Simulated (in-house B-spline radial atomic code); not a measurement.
# Og⁺: ionisation energy by several methods

An exercise on one series of results from a longer session: the logs are not shown, and one member is left open.

The numbers are computed with in-house B-spline radial atomic code version 1 (scalar-relativistic (X2C), several functionals, spin-polarised, exact exchange averaged over the configuration; spherical all-electron atom at the radial basis limit), except any that are marked as measured or tabulated.

### The system

- element: oganesson (Z = 118)
- charge: +1
- electrons: 117
- configuration: [Rn] 5f14 6d10 7s2 7p5
- nucleus: Fermi, rms radius 6.135 fm

The outer shells:

[Rn] 5f14 6d10 7s2 7p5
```
[Rn] core
5f [↑↓][↑↓][↑↓][↑↓][↑↓][↑↓][↑↓]
6d [↑↓][↑↓][↑↓][↑↓][↑↓]
7s [↑↓]
7p [↑↓][↑↓][↑ ]
```

Where spins are not typed, each open shell is filled with up spins first.

The configuration is taken from the isoelectronic series, and need not be the lowest at this charge.

The first run:

The run's settings:

```ini
Z = 118
electrons = 117.0
configuration = [Rn] 5f14 6d10 7s2 7p5
hamiltonian = x2c
method = pbe0
spin_polarised = True
nucleus = fermi
rms_radius = 6.1351936736526005
mass_number = 295
atomic_mass = 295.216178
speed_of_light = 137.035999084
exact_exchange = averaged over the configuration
```

Launch:

```console
python run_scf.py task.json out
```

One command runs all members of the session, one after another, from task.json.

Steps of the session up to this table: PBE0, a global hybrid; B97-1, a global hybrid; HSE06, a range-separated hybrid; LC-ωPBE, a range-separated hybrid; BHandHLYP, a global hybrid; ωB97X, a range-separated hybrid.

One table of the session follows, with a row left open; its other results are not shown here.

| method | ΔSCF (eV) |
| --- | --- |
| PBE0 | 18.490 |
| B97-1 | ? |
| BHandHLYP | 18.430 |
| HSE06 | 18.517 |
| LC-ωPBE | 18.438 |
| ωB97X | 18.497 |

Q: Estimate the row for B97-1 from the others.

The run gave: ΔSCF (eV): 18.461. In the column «ΔSCF (eV)» it lies between LC-ωPBE (18.438) and PBE0 (18.490).

Caveats from the session: Relativistic terms that a run leaves out are large in so heavy an atom.

Cost: 6 timed runs behind this took 0.93 to 12 s of wall time each (median 3.3 s), on one thread (processor not recorded).
